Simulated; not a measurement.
# LiB2: what a guessed cell relaxes into, part 3 of 4

The task: take a trial cell of LiB2 to zero force and stress.

DFT PBE, scalar-relativistic, plane waves, PAW. Earlier steps stand in the parts before.

## (7) Rough relaxation on the coarse mesh (after the kick)

Contents of input.yaml:

```yaml
crystal:
  lattice:
    - [3.1960049438, 0.0, 0.0]
    - [-0.0621766964, 4.278275641, 0.0]
    - [-0.335993655, -1.3742729824, 4.4926221194]
  atoms:
    - { symbol: Li, position: [0.7708687474, 0.7938930178, 0.6728447396] }
    - { symbol: Li, position: [0.2291312526, 0.2061069822, 0.3271552604] }
    - { symbol: B, position: [0.6018421431, 0.3383978706, 0.8470184635] }
    - { symbol: B, position: [0.1020978586, 0.3383437154, 0.8464054907] }
    - { symbol: B, position: [0.8979021414, 0.6616562846, 0.1535945093] }
    - { symbol: B, position: [0.3981578569, 0.6616021294, 0.1529815365] }
basis:
  ecutwfc: 420
kpoints:
  mp_grid: { grid: [6, 4, 4] }
hamiltonian:
  xc: pbe
scf:
  occupations: { method: gaussian, width: 0.1 }
  lower_state_search: "off"
output:
  forces: true
  stress: true
  eigenvalues: true
relax:
  adjacent_minimum: "off"
  f_tol: 0.04
  max_steps: 70
  cell: { stress_tol: 0.4 }
```

On the command line:

```
dft run input.yaml --threads 1 --pin off --max-ram 2560MiB --backend cpu --events-out ev --progress --plain --runs-dir out
```

The log of the run:

```text
Warning: RAYON_NUM_THREADS=1 ignored (pool sized by the plan → 1); use --threads N
[... 9 set-up lines as earlier in the session ...]
Crystal: 6 atoms, lattice volume = 61.429 Å³
Basis set: ecut = 420 eV, 1197 PW (Γ), exchange–correlation on 48×60×64 points (8 copies of the dense FFT grid, shifted against one another)
Bands: 15, of which v1, the nominal top of the filled ones, is band 9 counted from 1 (8 counted from 0)
Symmetry: 2 space group operations
Space group: P-1 (ITA 2), of the structure as read, at distance tolerance 3.9e-5 Å
k-points: 52 of 96
[... 8 set-up lines as earlier in the session ...]
SCF iter   1: F=—  HF=-1033.143037 eV  |F-HF|=—  |Δ(HF+E_count)|=         —  Δρ=4.90e-3  dr2=3.24e-2  ethr=1.77e-3  ⟨swp⟩=6.1  Hψ=4798  notcnv=0  defer=3
preconditioner: auto → none  [metal: Δε(μ)=0.012 eV  Ē_g=10.369 eV  σ=0.100 eV  W_gap=0.07  n_scr=8 (ndim 8)  ℏωp=17.7 eV  f_vac=0.000  D(μ)=1.31/eV (n_scr^D=6)  sad-step TF]
SCF iter   2: F=—  HF=-1033.138675 eV  |F-HF|=—  |Δ(HF+E_count)|=   4.36e-3  Δρ=3.07e-3  dr2=1.45e-2  ethr=1.80e-4  ⟨swp⟩=1.0  Hψ=1196  notcnv=0  defer=3
SCF iter   3: F=—  HF=-1033.134995 eV  |F-HF|=—  |Δ(HF+E_count)|=   3.68e-3  Δρ=3.01e-4  dr2=4.68e-5  ethr=8.03e-5  ⟨swp⟩=2.1  Hψ=971  notcnv=0  defer=3
SCF iter   4: F=—  HF=-1033.135017 eV  |F-HF|=—  |Δ(HF+E_count)|=   2.16e-5  Δρ=8.72e-5  dr2=8.34e-6  ethr=2.60e-7  ⟨swp⟩=2.0  Hψ=1080  notcnv=0  defer=5
SCF iter   5: F=—  HF=-1033.135015 eV  |F-HF|=—  |Δ(HF+E_count)|=   1.90e-6  Δρ=1.53e-5  dr2=2.83e-7  ethr=4.63e-8  ⟨swp⟩=2.0  Hψ=1001  notcnv=0  defer=5
SCF iter   6: F=-1033.135015 eV  HF=-1033.135015 eV  |F-HF|=5.93e-9  |Δ(HF+E_count)|=   2.12e-8  Δρ=4.18e-6  dr2=8.60e-9  ethr=5.56e-10  ⟨swp⟩=8.9  Hψ=3929  notcnv=0
SCF 1 converged in 6 iterations: F = -1033.135015 eV  dr2 = 8.60e-9
relax step   1: F+E_penalty+E_count = -1033.13501485 eV  Δ(F+E_penalty+E_count) = +0.000e0 eV  max|allowed force component| = 4.433e-1 eV/Å  Δτ_max = 0.0000 Å  P = -1.205 GPa  Ω = 61.429 Å³  (6 SCF iters, dr2 threshold 1.00e-7 eV, accepted)
Crystal: 6 atoms, lattice volume = 62.680 Å³
Basis set: ecut = 420 eV, 1221 PW (Γ), exchange–correlation on 48×60×64 points (8 copies of the dense FFT grid, shifted against one another)
[... 2 set-up lines as earlier in the session ...]
iter 1 solved again at ethr=9.78e-5 eV; its pass at ethr=3.10e-3 eV (dr2=1.76e-2 eV) is discarded
SCF iter   1: F=—  HF=-1033.200614 eV  |F-HF|=—  |Δ(HF+E_count)|=         —  Δρ=6.18e-3  dr2=1.79e-2  ethr=9.78e-5  ⟨swp⟩=1.5  Hψ=5419  notcnv=0
preconditioner: auto → none  [metal: Δε(μ)=0.097 eV  Ē_g=10.427 eV  σ=0.100 eV  W_gap=0.42  n_scr=8 (ndim 8)  ℏωp=17.5 eV  f_vac=0.000  D(μ)=1.22/eV (n_scr^D=6)]
SCF iter   2: F=—  HF=-1033.198178 eV  |F-HF|=—  |Δ(HF+E_count)|=   2.44e-3  Δρ=2.71e-3  dr2=2.46e-3  ethr=9.78e-5  ⟨swp⟩=2.2  Hψ=1026  notcnv=0
SCF iter   3: F=—  HF=-1033.198396 eV  |F-HF|=—  |Δ(HF+E_count)|=   2.18e-4  Δρ=6.22e-4  dr2=1.43e-4  ethr=1.37e-5  ⟨swp⟩=1.0  Hψ=789  notcnv=0
SCF iter   4: F=—  HF=-1033.198469 eV  |F-HF|=—  |Δ(HF+E_count)|=   7.32e-5  Δρ=8.49e-5  dr2=2.39e-6  ethr=7.92e-7  ⟨swp⟩=2.4  Hψ=1031  notcnv=0
iter 5 did not close the SCF: its close was put off for the readings that it lacked (scf_convergence_deferred on its scf_iter line)
SCF iter   5: F=-1033.198472 eV  HF=-1033.198472 eV  |F-HF|=3.43e-8  |Δ(HF+E_count)|=   2.62e-6  Δρ=1.56e-5  dr2=1.61e-7  ethr=1.33e-8  ⟨swp⟩=2.4  Hψ=1179  notcnv=0
SCF iter   6: F=-1033.198472 eV  HF=-1033.198472 eV  |F-HF|=9.70e-10  |Δ(HF+E_count)|=   1.84e-8  Δρ=2.76e-6  dr2=4.13e-9  ethr=8.93e-10  ⟨swp⟩=3.5  Hψ=3733  notcnv=0
SCF 2 converged in 6 iterations: F = -1033.198472 eV  dr2 = 4.13e-9
relax step   2: F+E_penalty+E_count = -1033.19847182 eV  Δ(F+E_penalty+E_count) = -6.346e-2 eV  max|allowed force component| = 2.711e-1 eV/Å  Δτ_max = 0.0780 Å  P = -0.963 GPa  Ω = 62.680 Å³  energy of the carried Pulay correction = -1.246e-3 eV  (6 SCF iters, dr2 threshold 6.00e-7 eV, accepted)
Crystal: 6 atoms, lattice volume = 62.758 Å³
Basis set: ecut = 420 eV, 1231 PW (Γ), exchange–correlation on 48×60×64 points (8 copies of the dense FFT grid, shifted against one another)
iter 1 solved again at ethr=4.59e-5 eV; its pass at ethr=3.10e-3 eV (dr2=8.27e-3 eV) is discarded
SCF iter   1: F=—  HF=-1033.215952 eV  |F-HF|=—  |Δ(HF+E_count)|=         —  Δρ=3.28e-3  dr2=8.51e-3  ethr=4.59e-5  ⟨swp⟩=1.4  Hψ=5414  notcnv=0
preconditioner: auto → none  [metal: Δε(μ)=0.036 eV  Ē_g=10.483 eV  σ=0.100 eV  W_gap=0.20  n_scr=8 (ndim 8)  ℏωp=17.5 eV  f_vac=0.000  D(μ)=1.05/eV (n_scr^D=6)]
SCF iter   2: F=—  HF=-1033.213525 eV  |F-HF|=—  |Δ(HF+E_count)|=   2.43e-3  Δρ=1.19e-3  dr2=7.24e-4  ethr=4.59e-5  ⟨swp⟩=2.1  Hψ=1035  notcnv=0
SCF iter   3: F=—  HF=-1033.213457 eV  |F-HF|=—  |Δ(HF+E_count)|=   6.83e-5  Δρ=5.53e-4  dr2=1.15e-4  ethr=4.02e-6  ⟨swp⟩=2.4  Hψ=1043  notcnv=0
SCF iter   4: F=—  HF=-1033.213535 eV  |F-HF|=—  |Δ(HF+E_count)|=   7.83e-5  Δρ=6.58e-5  dr2=2.49e-6  ethr=6.40e-7  ⟨swp⟩=1.9  Hψ=1118  notcnv=0
SCF iter   5: F=-1033.213535 eV  HF=-1033.213535 eV  |F-HF|=5.26e-8  |Δ(HF+E_count)|=   6.23e-8  Δρ=1.50e-5  dr2=7.29e-8  ethr=3.33e-9  ⟨swp⟩=6.7  Hψ=4127  notcnv=0
SCF 3 converged in 5 iterations: F = -1033.213535 eV  dr2 = 7.29e-8
relax step   3: F+E_penalty+E_count = -1033.21353509 eV  Δ(F+E_penalty+E_count) = -1.506e-2 eV  max|allowed force component| = 8.374e-2 eV/Å  Δτ_max = 0.0314 Å  P = +0.039 GPa  Ω = 62.758 Å³  energy of the carried Pulay correction = -1.324e-3 eV  (5 SCF iters, dr2 threshold 6.00e-7 eV, accepted)
Crystal: 6 atoms, lattice volume = 62.337 Å³
iter 1 solved again at ethr=1.34e-4 eV; its pass at ethr=3.10e-3 eV (dr2=2.41e-2 eV) is discarded
SCF iter   1: F=—  HF=-1033.235865 eV  |F-HF|=—  |Δ(HF+E_count)|=         —  Δρ=6.08e-3  dr2=2.50e-2  ethr=1.34e-4  ⟨swp⟩=1.4  Hψ=5624  notcnv=0
preconditioner: auto → none  [metal: Δε(μ)=0.018 eV  Ē_g=10.507 eV  σ=0.100 eV  W_gap=0.10  n_scr=8 (ndim 8)  ℏωp=17.6 eV  f_vac=0.000  D(μ)=1.26/eV (n_scr^D=6)]
SCF iter   2: F=—  HF=-1033.229138 eV  |F-HF|=—  |Δ(HF+E_count)|=   6.73e-3  Δρ=2.38e-3  dr2=1.85e-3  ethr=1.34e-4  ⟨swp⟩=2.3  Hψ=1048  notcnv=0
SCF iter   3: F=—  HF=-1033.229196 eV  |F-HF|=—  |Δ(HF+E_count)|=   5.85e-5  Δρ=9.40e-4  dr2=2.72e-4  ethr=1.03e-5  ⟨swp⟩=2.2  Hψ=1061  notcnv=0
SCF iter   4: F=—  HF=-1033.229303 eV  |F-HF|=—  |Δ(HF+E_count)|=   1.07e-4  Δρ=1.87e-4  dr2=1.85e-5  ethr=1.51e-6  ⟨swp⟩=2.5  Hψ=1126  notcnv=0
SCF iter   5: F=-1033.229304 eV  HF=-1033.229304 eV  |F-HF|=3.26e-7  |Δ(HF+E_count)|=   2.35e-7  Δρ=4.23e-5  dr2=5.55e-7  ethr=3.33e-9  ⟨swp⟩=5.2  Hψ=4545  notcnv=0
SCF 4 converged in 5 iterations: F = -1033.229304 eV  dr2 = 5.55e-7
relax step   4: F+E_penalty+E_count = -1033.22930393 eV  Δ(F+E_penalty+E_count) = -1.577e-2 eV  max|allowed force component| = 3.893e-2 eV/Å  Δτ_max = 0.0481 Å  P = -0.191 GPa  Ω = 62.337 Å³  energy of the carried Pulay correction = -9.070e-4 eV  (5 SCF iters, dr2 threshold 6.00e-7 eV, accepted)
Crystal: 6 atoms, lattice volume = 60.967 Å³
Basis set: ecut = 420 eV, 1195 PW (Γ), exchange–correlation on 48×60×64 points (8 copies of the dense FFT grid, shifted against one another)
iter 1 solved again at ethr=2.74e-4 eV; its pass at ethr=3.10e-3 eV (dr2=4.94e-2 eV) is discarded
SCF iter   1: F=—  HF=-1033.246362 eV  |F-HF|=—  |Δ(HF+E_count)|=         —  Δρ=9.23e-3  dr2=4.99e-2  ethr=2.74e-4  ⟨swp⟩=1.2  Hψ=5485  notcnv=0
preconditioner: auto → none  [insulator: Δε(μ)=0.191 eV  Ē_g=10.592 eV  σ=0.100 eV  W_gap=0.75  n_scr=8 (ndim 8)  ℏωp=17.8 eV  f_vac=0.000  D(μ)=0.58/eV (n_scr^D=0)  ε∞_Penn≈3.8]
SCF iter   2: F=—  HF=-1033.233715 eV  |F-HF|=—  |Δ(HF+E_count)|=   1.26e-2  Δρ=3.83e-3  dr2=4.42e-3  ethr=2.74e-4  ⟨swp⟩=2.3  Hψ=1168  notcnv=0
SCF iter   3: F=—  HF=-1033.233599 eV  |F-HF|=—  |Δ(HF+E_count)|=   1.16e-4  Δρ=1.52e-3  dr2=6.78e-4  ethr=2.46e-5  ⟨swp⟩=2.3  Hψ=1147  notcnv=0
SCF iter   4: F=—  HF=-1033.233663 eV  |F-HF|=—  |Δ(HF+E_count)|=   6.32e-5  Δρ=2.50e-4  dr2=2.64e-5  ethr=3.77e-6  ⟨swp⟩=2.2  Hψ=1148  notcnv=0
SCF iter   5: F=—  HF=-1033.233672 eV  |F-HF|=—  |Δ(HF+E_count)|=   9.66e-6  Δρ=5.77e-5  dr2=8.91e-7  ethr=1.47e-7  ⟨swp⟩=2.1  Hψ=1085  notcnv=0
SCF iter   6: F=-1033.233673 eV  HF=-1033.233673 eV  |F-HF|=3.72e-8  |Δ(HF+E_count)|=   6.21e-7  Δρ=1.38e-5  dr2=1.19e-7  ethr=3.33e-9  ⟨swp⟩=6.4  Hψ=4152  notcnv=0
SCF 5 converged in 6 iterations: F = -1033.233673 eV  dr2 = 1.19e-7
relax step   5: F+E_penalty+E_count = -1033.23367284 eV  Δ(F+E_penalty+E_count) = -4.369e-3 eV  max|allowed force component| = 1.475e-1 eV/Å  Δτ_max = 0.0641 Å  P = -0.363 GPa  Ω = 60.967 Å³  energy of the carried Pulay correction = +4.676e-4 eV  (6 SCF iters, dr2 threshold 6.00e-7 eV, accepted)
Crystal: 6 atoms, lattice volume = 59.597 Å³
Basis set: ecut = 420 eV, 1175 PW (Γ), exchange–correlation on 48×60×64 points (8 copies of the dense FFT grid, shifted against one another)
iter 1 solved again at ethr=3.42e-4 eV; its pass at ethr=3.10e-3 eV (dr2=6.16e-2 eV) is discarded
SCF iter   1: F=—  HF=-1033.249901 eV  |F-HF|=—  |Δ(HF+E_count)|=         —  Δρ=1.20e-2  dr2=6.21e-2  ethr=3.42e-4  ⟨swp⟩=1.0  Hψ=5540  notcnv=0
preconditioner: auto → none  [metal: Δε(μ)=0.070 eV  Ē_g=10.757 eV  σ=0.100 eV  W_gap=0.38  n_scr=8 (ndim 8)  ℏωp=18.0 eV  f_vac=0.000  D(μ)=0.93/eV (n_scr^D=4)]
SCF iter   2: F=—  HF=-1033.236038 eV  |F-HF|=—  |Δ(HF+E_count)|=   1.39e-2  Δρ=5.22e-3  dr2=7.76e-3  ethr=3.42e-4  ⟨swp⟩=2.1  Hψ=1058  notcnv=0
SCF iter   3: F=—  HF=-1033.235324 eV  |F-HF|=—  |Δ(HF+E_count)|=   7.13e-4  Δρ=1.09e-3  dr2=3.68e-4  ethr=4.31e-5  ⟨swp⟩=2.0  Hψ=1194  notcnv=0
SCF iter   4: F=—  HF=-1033.235298 eV  |F-HF|=—  |Δ(HF+E_count)|=   2.59e-5  Δρ=1.76e-4  dr2=7.35e-6  ethr=2.04e-6  ⟨swp⟩=2.4  Hψ=1124  notcnv=0
iter 5 did not close the SCF: its close was put off for the readings that it lacked (scf_convergence_deferred on its scf_iter line)
SCF iter   5: F=-1033.235302 eV  HF=-1033.235302 eV  |F-HF|=8.40e-8  |Δ(HF+E_count)|=   3.19e-6  Δρ=2.53e-5  dr2=1.39e-7  ethr=4.08e-8  ⟨swp⟩=2.5  Hψ=1140  notcnv=0
SCF iter   6: F=-1033.235302 eV  HF=-1033.235302 eV  |F-HF|=1.24e-9  |Δ(HF+E_count)|=   9.24e-8  Δρ=3.39e-6  dr2=5.67e-9  ethr=7.75e-10  ⟨swp⟩=3.3  Hψ=4033  notcnv=0
SCF 6 converged in 6 iterations: F = -1033.235302 eV  dr2 = 5.67e-9
relax step   6: F+E_penalty+E_count = -1033.23530174 eV  Δ(F+E_penalty+E_count) = -1.629e-3 eV  max|allowed force component| = 2.270e-1 eV/Å  Δτ_max = 0.0661 Å  P = +2.862 GPa  Ω = 59.597 Å³  energy of the carried Pulay correction = +1.873e-3 eV  (6 SCF iters, dr2 threshold 6.00e-7 eV, accepted)
Crystal: 6 atoms, lattice volume = 60.865 Å³
Basis set: ecut = 420 eV, 1203 PW (Γ), exchange–correlation on 48×60×64 points (8 copies of the dense FFT grid, shifted against one another)
iter 1 solved again at ethr=9.79e-5 eV; its pass at ethr=3.10e-3 eV (dr2=1.76e-2 eV) is discarded
SCF iter   1: F=—  HF=-1033.256840 eV  |F-HF|=—  |Δ(HF+E_count)|=         —  Δρ=4.55e-3  dr2=1.75e-2  ethr=9.79e-5  ⟨swp⟩=1.0  Hψ=5376  notcnv=0
preconditioner: auto → none  [insulator: Δε(μ)=0.230 eV  Ē_g=10.542 eV  σ=0.100 eV  W_gap=0.52  n_scr=8 (ndim 8)  ℏωp=17.8 eV  f_vac=0.000  D(μ)=0.96/eV (n_scr^D=4)  ε∞_Penn≈3.9]
SCF iter   2: F=—  HF=-1033.251195 eV  |F-HF|=—  |Δ(HF+E_count)|=   5.65e-3  Δρ=1.56e-3  dr2=1.03e-3  ethr=9.74e-5  ⟨swp⟩=2.2  Hψ=1046  notcnv=0
SCF iter   3: F=—  HF=-1033.250977 eV  |F-HF|=—  |Δ(HF+E_count)|=   2.18e-4  Δρ=7.23e-4  dr2=1.41e-4  ethr=5.70e-6  ⟨swp⟩=2.4  Hψ=1108  notcnv=0
SCF iter   4: F=—  HF=-1033.250955 eV  |F-HF|=—  |Δ(HF+E_count)|=   2.23e-5  Δρ=1.48e-4  dr2=5.48e-6  ethr=7.81e-7  ⟨swp⟩=1.8  Hψ=1073  notcnv=0
SCF iter   5: F=-1033.250955 eV  HF=-1033.250955 eV  |F-HF|=2.85e-8  |Δ(HF+E_count)|=   5.68e-7  Δρ=1.73e-5  dr2=8.34e-8  ethr=3.33e-9  ⟨swp⟩=6.9  Hψ=4245  notcnv=0
SCF 7 converged in 5 iterations: F = -1033.250955 eV  dr2 = 8.34e-8
relax step   7: F+E_penalty+E_count = -1033.25095549 eV  Δ(F+E_penalty+E_count) = -1.565e-2 eV  max|allowed force component| = 3.447e-2 eV/Å  Δτ_max = 0.0215 Å  P = +0.106 GPa  Ω = 60.865 Å³  energy of the carried Pulay correction = +5.712e-4 eV  (5 SCF iters, dr2 threshold 6.00e-7 eV, accepted)
Crystal: 6 atoms, lattice volume = 60.708 Å³
Basis set: ecut = 420 eV, 1199 PW (Γ), exchange–correlation on 48×60×64 points (8 copies of the dense FFT grid, shifted against one another)
iter 1 solved again at ethr=8.71e-6 eV; its pass at ethr=3.10e-3 eV (dr2=1.57e-3 eV) is discarded
SCF iter   1: F=—  HF=-1033.252370 eV  |F-HF|=—  |Δ(HF+E_count)|=         —  Δρ=2.29e-3  dr2=1.56e-3  ethr=8.71e-6  ⟨swp⟩=1.8  Hψ=5200  notcnv=0
preconditioner: auto → none  [insulator: Δε(μ)=0.201 eV  Ē_g=10.589 eV  σ=0.100 eV  W_gap=0.51  n_scr=8 (ndim 8)  ℏωp=17.8 eV  f_vac=0.000  D(μ)=1.01/eV (n_scr^D=4)  ε∞_Penn≈3.8]
SCF iter   2: F=—  HF=-1033.252160 eV  |F-HF|=—  |Δ(HF+E_count)|=   2.10e-4  Δρ=1.06e-3  dr2=2.88e-4  ethr=8.68e-6  ⟨swp⟩=1.0  Hψ=785  notcnv=0
SCF iter   3: F=—  HF=-1033.252142 eV  |F-HF|=—  |Δ(HF+E_count)|=   1.83e-5  Δρ=2.29e-4  dr2=3.73e-5  ethr=1.60e-6  ⟨swp⟩=2.4  Hψ=1144  notcnv=0
SCF iter   4: F=-1033.252132 eV  HF=-1033.252132 eV  |F-HF|=1.14e-8  |Δ(HF+E_count)|=   9.84e-6  Δρ=4.12e-5  dr2=5.04e-7  ethr=3.33e-9  ⟨swp⟩=5.5  Hψ=4761  notcnv=0
SCF 8 converged in 4 iterations: F = -1033.252132 eV  dr2 = 5.04e-7
relax step   8: F+E_penalty+E_count = -1033.25213229 eV  Δ(F+E_penalty+E_count) = -1.177e-3 eV  max|allowed force component| = 1.516e-2 eV/Å  Δτ_max = 0.0162 Å  P = -0.059 GPa  Ω = 60.708 Å³  energy of the carried Pulay correction = +7.303e-4 eV  (4 SCF iters, dr2 threshold 6.00e-7 eV, accepted)
Basis set: ecut = 420 eV, 1199 PW (Γ), exchange–correlation on 48×64×64 points (8 copies of the dense FFT grid, shifted against one another)
[... 1 set-up line as earlier in the session ...]
iter 1 solved again at ethr=7.53e-8 eV; its pass at ethr=3.10e-3 eV (dr2=1.35e-5 eV) is discarded
SCF iter   1: F=—  HF=-1033.259037 eV  |F-HF|=—  |Δ(HF+E_count)|=         —  Δρ=4.66e-4  dr2=1.08e-5  ethr=7.53e-8  ⟨swp⟩=2.6  Hψ=6533  notcnv=0
preconditioner: auto → none  [metal: Δε(μ)=0.031 eV  Ē_g=10.591 eV  σ=0.100 eV  W_gap=0.17  n_scr=8 (ndim 8)  ℏωp=17.8 eV  f_vac=0.000  D(μ)=1.00/eV (n_scr^D=4)]
SCF iter   2: F=—  HF=-1033.259335 eV  |F-HF|=—  |Δ(HF+E_count)|=   2.97e-4  Δρ=2.37e-4  dr2=2.78e-6  ethr=6.00e-8  ⟨swp⟩=2.7  Hψ=1199  notcnv=0
SCF iter   3: F=—  HF=-1033.259442 eV  |F-HF|=—  |Δ(HF+E_count)|=   1.07e-4  Δρ=1.82e-5  dr2=3.39e-7  ethr=1.54e-8  ⟨swp⟩=2.0  Hψ=1147  notcnv=0
SCF iter   4: F=-1033.259442 eV  HF=-1033.259442 eV  |F-HF|=9.56e-9  |Δ(HF+E_count)|=   2.67e-8  Δρ=2.78e-6  dr2=1.56e-9  ethr=2.13e-11  ⟨swp⟩=4.9  Hψ=4074  notcnv=0
SCF 9 converged in 4 iterations: F = -1033.259442 eV  dr2 = 1.56e-9
relax step   9: F+E_penalty+E_count = -1033.25944156 eV  Δ(F+E_penalty+E_count) = -7.309e-3 eV  max|allowed force component| = 1.349e-2 eV/Å  Δτ_max = 0.0000 Å  P = +0.058 GPa  Ω = 60.708 Å³  stress off target by 3.84e-1 GPa  SCF on the basis re-selected at this cell (its energy is not comparable with the rows above)  (4 SCF iters)
basis re-selected at this cell: Δ(F+E_penalty+E_count) = -7.309e-3 eV, ΔP = +0.117 GPa vs the last step (what re-selecting the basis moved, of the pressure what is left beyond the Pulay correction that the steps carried, after the strain that the cell walked since its last selection, with what the two solves' SCF thresholds leave and, on support functions, any second-order correction that the steps lacked; it is no measure of the basis error at this ecutwfc). The dense FFT grid was sized anew with the basis: this SCF ran on 24×32×32 points, the steps before it on 24×30×32, so part of this shift can come from that change (see relax.cell in the input reference). This SCF's stress stands 3.84e-1 GPa from its target on what of the cell is left free (relax.cell.stress_tol is 4.00e-1 GPa) and its largest allowed force component is 1.35e-2 eV/Å (relax.f_tol is 4.00e-2 eV/Å): within both
SCF converged after 4 iterations
Free energy (F): -1033.259442 eV
Harris-Foulkes:  -1033.259442 eV  (|F-HF|=9.56e-9)
Internal energy: -1033.254445 eV  (E = F + TS)
E sigma→0 (E₀):  -1033.256943 eV
Entropy (-TS):   -0.004996 eV (-0.833 meV/atom)
Fermi energy:    5.331749 eV
--- Per-component energies (eV) ---
  E_band       = -171.836987
  E_kinetic    = 239.058832
  E_local      = -431.663938  (includes V_loc(G=0)·N_el)
  E_nonlocal   = -19.145786
  E_hartree    = 127.949881
  E_xc         = -149.586935
  E_vxc        = -179.534438  (∫ρ·V_xc dr)
  E_paw        = -356.741508  (= ΣΔE_a)
  E_vpaw       = -36.451352  (= ΣTr[D̂ρ^β])
  E_aug_tail   = 0.000010  (compensation charges beyond the density's cutoff)
  E_ewald      = -443.125001
  E_smearing   = -0.004996  (= −TS)
  E_closure    = -0.000000  (closes the sum)
  Σ components = -1033.259442   (vs F -1033.259442, Δ=0.00e0)
--- Forces (eV/Å), atoms counted from 1 ---
  atom   1  Li    -0.00107329    -0.00558335    -0.00324298
  atom   2  Li     0.00107329     0.00558335     0.00324298
  atom   3  B     -0.00944435    -0.00102012     0.00362067
  atom   4  B      0.01348646     0.00833032     0.01097703
  atom   5  B     -0.01348646    -0.00833032    -0.01097703
  atom   6  B      0.00944435     0.00102012    -0.00362067
  max |Σ_I F_I| component: 8.67e-19 eV/Å
--- Stress (GPa, compression-positive) ---
       -0.124799      -0.116872      -0.148026
       -0.116877       0.277312       0.126404
       -0.148028       0.126403       0.020643
  P = ⅓ Tr σ = 0.0577 GPa (0.577 kbar)
--- Band table (eV; the first three rows and the last of 52) ---
  k-point 0: bands = ["-40.8126", "-40.7973", "-8.5567", "-1.7201", "-0.1244", "0.0826", "0.1873", "0.6934", "3.0232", "8.2910", "10.1618", "11.0432", "12.0231", "12.0668", "13.0690"]
  k-point 1: bands = ["-40.8106", "-40.7992", "-8.4889", "-2.4472", "0.0587", "0.1660", "0.2556", "0.7632", "3.7134", "8.7390", "9.8705", "10.4201", "12.0321", "12.1884", "12.7338"]
  k-point 2: bands = ["-40.8074", "-40.8024", "-8.4167", "-2.9362", "-0.0728", "0.1414", "0.1631", "1.3429", "4.2142", "8.5995", "10.3931", "10.7495", "11.7716", "11.7738", "13.1004"]
  k-point 51: bands = ["-40.8010", "-40.8010", "-5.8468", "-5.8436", "-0.4671", "-0.4607", "2.3142", "2.3247", "4.1776", "4.1810", "9.0529", "9.0891", "11.3724", "11.3802", "13.4344"]
--- Relaxed structure (8 steps of the walk, 8 accepted, 1 SCFs on fresh bases) ---
  F+E_penalty+E_count = -1033.25944156 eV   max|allowed force component| = 1.349e-2 eV/Å   (the final SCF, on the basis selected at the relaxed cell)
  cell:  # Å, volume = 60.7083 Å³
    - [3.1734331326956706, -0.20354487043378294, -0.18580080423275125]
    - [-0.33420932327929337, 4.479315730157653, 0.09457158237902068]
    - [-0.5072770575817622, -1.3206668476713523, 4.298247892347632]
  atoms:
    - { symbol: Li, position: [0.7506959568908265, 0.810557559388078, 0.6886245939855082] }
    - { symbol: Li, position: [0.2493040431091737, 0.18944244061192173, 0.3113754060144919] }
    - { symbol: B, position: [0.5633959424324061, 0.3377577308225201, 0.8608670692669879] }
    - { symbol: B, position: [0.0629715366423915, 0.36073857603943965, 0.8373988286701958] }
    - { symbol: B, position: [0.9370284633576085, 0.6392614239605604, 0.16260117132980428] }
    - { symbol: B, position: [0.43660405756759385, 0.6622422691774794, 0.13913293073301217] }
```

Run time: 37 s. Hardware: 1 thread of AMD EPYC 7R43 (Zen 3), shared host; peak memory 0.39 GiB.

The steps of the relaxation:

| step | E - E(step 1) (eV/cell) | largest force component (eV/Å) | pressure (GPa) | volume (Å³) |
| --- | --- | --- | --- | --- |
| 1 | 0.0000 | 0.4433 | -1.20 | 61.43 |
| 2 | -0.0635 | 0.2711 | -0.96 | 62.68 |
| 3 | -0.0785 | 0.0837 | 0.04 | 62.76 |
| 4 | -0.0943 | 0.0389 | -0.19 | 62.34 |
| 5 | -0.0987 | 0.1475 | -0.36 | 60.97 |
| 6 | -0.1003 | 0.2270 | 2.86 | 59.60 |
| 7 | -0.1159 | 0.0345 | 0.11 | 60.86 |
| 8 | -0.1171 | 0.0152 | -0.06 | 60.71 |
| 9 | -0.1244 | 0.0135 | 0.06 | 60.71 |

Step 1 is the start. Step 9 repeats the geometry before it on a plane-wave basis chosen anew for that cell, so its energy need not be comparable with the rows above.

|  | before | after | change |
| --- | --- | --- | --- |
| a (Å) | 3.196 | 3.185 | -0.3 % |
| b (Å) | 4.279 | 4.493 | +5.0 % |
| c (Å) | 4.710 | 4.525 | -3.9 % |
| α (°) | 106.90 | 105.23 | -1.6 % |
| β (°) | 94.09 | 98.54 | +4.7 % |
| γ (°) | 90.83 | 97.99 | +7.9 % |
| volume (Å³/atom) | 10.24 | 10.12 | -1.2 % |
| shortest distance (Å) | 1.597 | 1.601 | +0.3 % |
| space group (0.01 Å) | P-1 | P-1 | same |

Forces and stress were held to the start's 2 operations: a distortion of lower symmetry was not tested.

[end of part 3 of 4]
